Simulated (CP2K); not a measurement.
# GaH2OF (SMILES [OH][GaH][F]): PM6

What is the vertical singlet–triplet gap of GaH2OF at PM6? 

The results are computed with CP2K 2026.2.

9 further runs of the same task are left out: 4 that didn't finish, 5 set aside as unsound or not needed.

**1. The system as given**

GaH2OF has 5 atoms, charge 0, and is taken as a singlet. SMILES: `[OH][GaH][F]`. The coordinates come from a PBE0-D4/def2-TZVP relaxation. This is one conformer, not always the lowest.

Bond lengths: O1–Ga2 1.771 Å, Ga2–F3 1.746 Å, O1–H4 0.959 Å, Ga2–H5 1.545 Å. Angles: O1–Ga2–F3 111.1°, O1–Ga2–H5 128.8°, F3–Ga2–H5 120.0°, Ga2–O1–H4 114.5°.

**2. A single-point energy at PM6**

qs.inp

```
&GLOBAL
 PROJECT_NAME qs
 RUN_TYPE ENERGY
 PRINT_LEVEL MEDIUM
&END GLOBAL

&FORCE_EVAL
 METHOD QS
 &DFT
  CHARGE 0
  MULTIPLICITY 1
  # Quickstep
  &QS
   METHOD PM6
   EPS_DEFAULT 1.0E-10
   &SE
    &COULOMB
     CUTOFF [angstrom] 50
     RC_RANGE [angstrom] 0
    &END COULOMB
    &EXCHANGE
     CUTOFF [angstrom] 50
     RC_RANGE [angstrom] 0
    &END EXCHANGE
   &END SE
  &END QS
  &POISSON
   PERIODIC NONE
   POISSON_SOLVER ANALYTIC
  &END POISSON
  &SCF
   SCF_GUESS ATOMIC
   EPS_SCF 1.0E-07
   MAX_SCF 30
   &OT ON
    MINIMIZER DIIS
    PRECONDITIONER FULL_ALL
   &END OT
   &OUTER_SCF
    EPS_SCF 1.0E-07
    MAX_SCF 5
   &END OUTER_SCF
  &END SCF
  # extra output
  &PRINT
   &MOMENTS
    PERIODIC F
    REFERENCE COM
    MAX_MOMENT 1
   &END MOMENTS
   &MO_CUBES
    NLUMO 3
    NHOMO -1
    WRITE_CUBE F
   &END MO_CUBES
   &HIRSHFELD OFF
   &END HIRSHFELD
  &END PRINT
 &END DFT
 # structure
 &SUBSYS
  # box in angstrom
  &CELL
   ABC [angstrom] 12.8 13.2 11.8
   PERIODIC NONE
  &END CELL
  &COORD
   SCALED T
   O    0.39768750   0.44187500   0.47426695
   Ga   0.51597656   0.50772348   0.49963983
   F    0.52024219   0.62115530   0.42363983
   H    0.39142188   0.37884470   0.51418220
   H    0.60857812   0.47718561   0.57636017
  &END COORD
 &END SUBSYS
&END FORCE_EVAL
```

On the command line:

```console
$ OMP_NUM_THREADS=1 cp2k.psmp qs.inp > qs.out
```

What it wrote:

```text
CP2K| version string:                                       CP2K version 2026.2
[...]
 GLOBAL| Method name                                                        CP2K
[...]
 GLOBAL| Run type                                                         ENERGY
[...]
                             - Atoms:                                          5
[...]
                             - Spherical basis functions:                     14
[...]
 Number of electrons:                                                         18
[...]
     1 OT DIIS     0.15E+00    0.0     0.39998031       -28.9727444263 -2.90E+01
[...]
     3 OT DIIS     0.15E+00    0.0     0.00000004       -31.2510743010 -7.43E-13
  *** SCF run converged in     3 steps ***
  Core-core repulsion energy [eV]:                            655.95172712298313
  Core Hamiltonian energy [eV]:                             -1432.34258278750076
  Two-electron integral energy [eV]:                         -147.98824614062127
  Electronic energy [eV]:                                   -1506.33670585781147
  Total energy [eV]:                                         -850.38497873482834
  Atomic reference energy [eV]:                               845.72193129665129
  Heat of formation [kcal/mol]:                              -107.53243701026916
[...]
 SE_DIPOLE| Moment [Debye]         -1.64490042       2.81349822      -2.65220129
 SE_DIPOLE| Derivative [a.u.]       0.00000000       0.00000000       0.00000000
 *** WARNING in qs_scf_post_se.F:140 :: Printing of MO cube files not ***
 *** implemented for Semi-Empirical method.                           ***
 ENERGY| Total FORCE_EVAL ( QS ) energy [hartree]            -31.251074301020417
[...]
```

It took 0.38 s on 1 thread of Arm Neoverse V2, shared host.

**3. The triplet at the same level**

run.inp

```
&GLOBAL
    PROJECT_NAME run
    RUN_TYPE ENERGY
    PRINT_LEVEL MEDIUM
&END GLOBAL

&FORCE_EVAL
    METHOD Quickstep
    &DFT
        CHARGE 0
        MULTIPLICITY 3
        UKS T
        # Quickstep
        &QS
            METHOD PM6
            EPS_DEFAULT 1.0E-10
            &SE
                &COULOMB
                    CUTOFF [angstrom] 50
                    RC_RANGE [angstrom] 0
                &END COULOMB
                &EXCHANGE
                    CUTOFF [angstrom] 50
                    RC_RANGE [angstrom] 0
                &END EXCHANGE
            &END SE
        &END QS
        &POISSON
            PERIODIC NONE
            POISSON_SOLVER ANALYTIC
        &END POISSON
        # self-consistent field
        &SCF
            SCF_GUESS ATOMIC
            EPS_SCF 1.0E-07
            MAX_SCF 30
            &OT ON
                MINIMIZER DIIS
                PRECONDITIONER FULL_ALL
            &END OT
            &OUTER_SCF
                EPS_SCF 1.0E-07
                MAX_SCF 5
            &END OUTER_SCF
        &END SCF
        &PRINT
            &MOMENTS
                PERIODIC F
                REFERENCE COM
                MAX_MOMENT 1
            &END MOMENTS
            &MO_CUBES
                NLUMO 3
                NHOMO -1
                WRITE_CUBE F
            &END MO_CUBES
            &HIRSHFELD OFF
            &END HIRSHFELD
        &END PRINT
    &END DFT
    # structure
    &SUBSYS
        # box in angstrom
        &CELL
            ABC [angstrom] 12.8 13.2 11.8
            PERIODIC NONE
        &END CELL
        &COORD
            SCALED T
            O    0.39768750   0.44187500   0.47426695
            Ga   0.51597656   0.50772348   0.49963983
            F    0.52024219   0.62115530   0.42363983
            H    0.39142188   0.37884470   0.51418220
            H    0.60857812   0.47718561   0.57636017
        &END COORD
    &END SUBSYS
&END FORCE_EVAL
```

On the command line:

```console
$ OMP_NUM_THREADS=1 cp2k.psmp -i run.inp -o run.out
```

What it wrote:

```text
CP2K| version string:                                       CP2K version 2026.2
[...]
 GLOBAL| Method name                                                        CP2K
[...]
 GLOBAL| Run type                                                         ENERGY
[...]
                             - Atoms:                                          5
[...]
                             - Spherical basis functions:                     14
[...]
 Number of electrons:                                                         10
[...]
     1 OT DIIS     0.15E+00    0.0     0.18263171       -28.9985374301 -2.90E+01
[...]
    28 OT DIIS     0.15E+00    0.0     0.00000009       -31.0965248166 -1.07E-12
  *** SCF run converged in    28 steps ***
  Core-core repulsion energy [eV]:                            655.95172712298313
  Core Hamiltonian energy [eV]:                             -1399.75251845197477
  Two-electron integral energy [eV]:                         -204.75736411882889
  Electronic energy [eV]:                                   -1502.13120051138935
  Total energy [eV]:                                         -846.17947338840600
  Atomic reference energy [eV]:                               845.72193129665129
  Heat of formation [kcal/mol]:                               -10.55117212798365
[...]
 SE_DIPOLE| Moment [Debye]          1.47765933       4.29016590      -1.83926651
 SE_DIPOLE| Derivative [a.u.]       0.00000000       0.00000000       0.00000000
 *** WARNING in qs_scf_post_se.F:140 :: Printing of MO cube files not ***
 *** implemented for Semi-Empirical method.                           ***
 ENERGY| Total FORCE_EVAL ( QS ) energy [hartree]            -31.096524816562315
[...]
```

It took 0.82 s on 1 thread of Arm Neoverse V2, shared host.

**4. Results**

At PM6:

```
                                        quantity            value
                           singlet: total energy     -31.25107 Eh
                          singlet: dipole moment           4.20 D
                      singlet: heat of formation  -107.5 kcal/mol
                           triplet: total energy     -31.09652 Eh
                          triplet: dipole moment           4.90 D
                      triplet: heat of formation   -10.6 kcal/mol
vertical energy of the triplet above the singlet         4.206 eV
```

What this shows: At this shape the triplet lies 4.21 eV (97 kcal/mol) above the singlet.
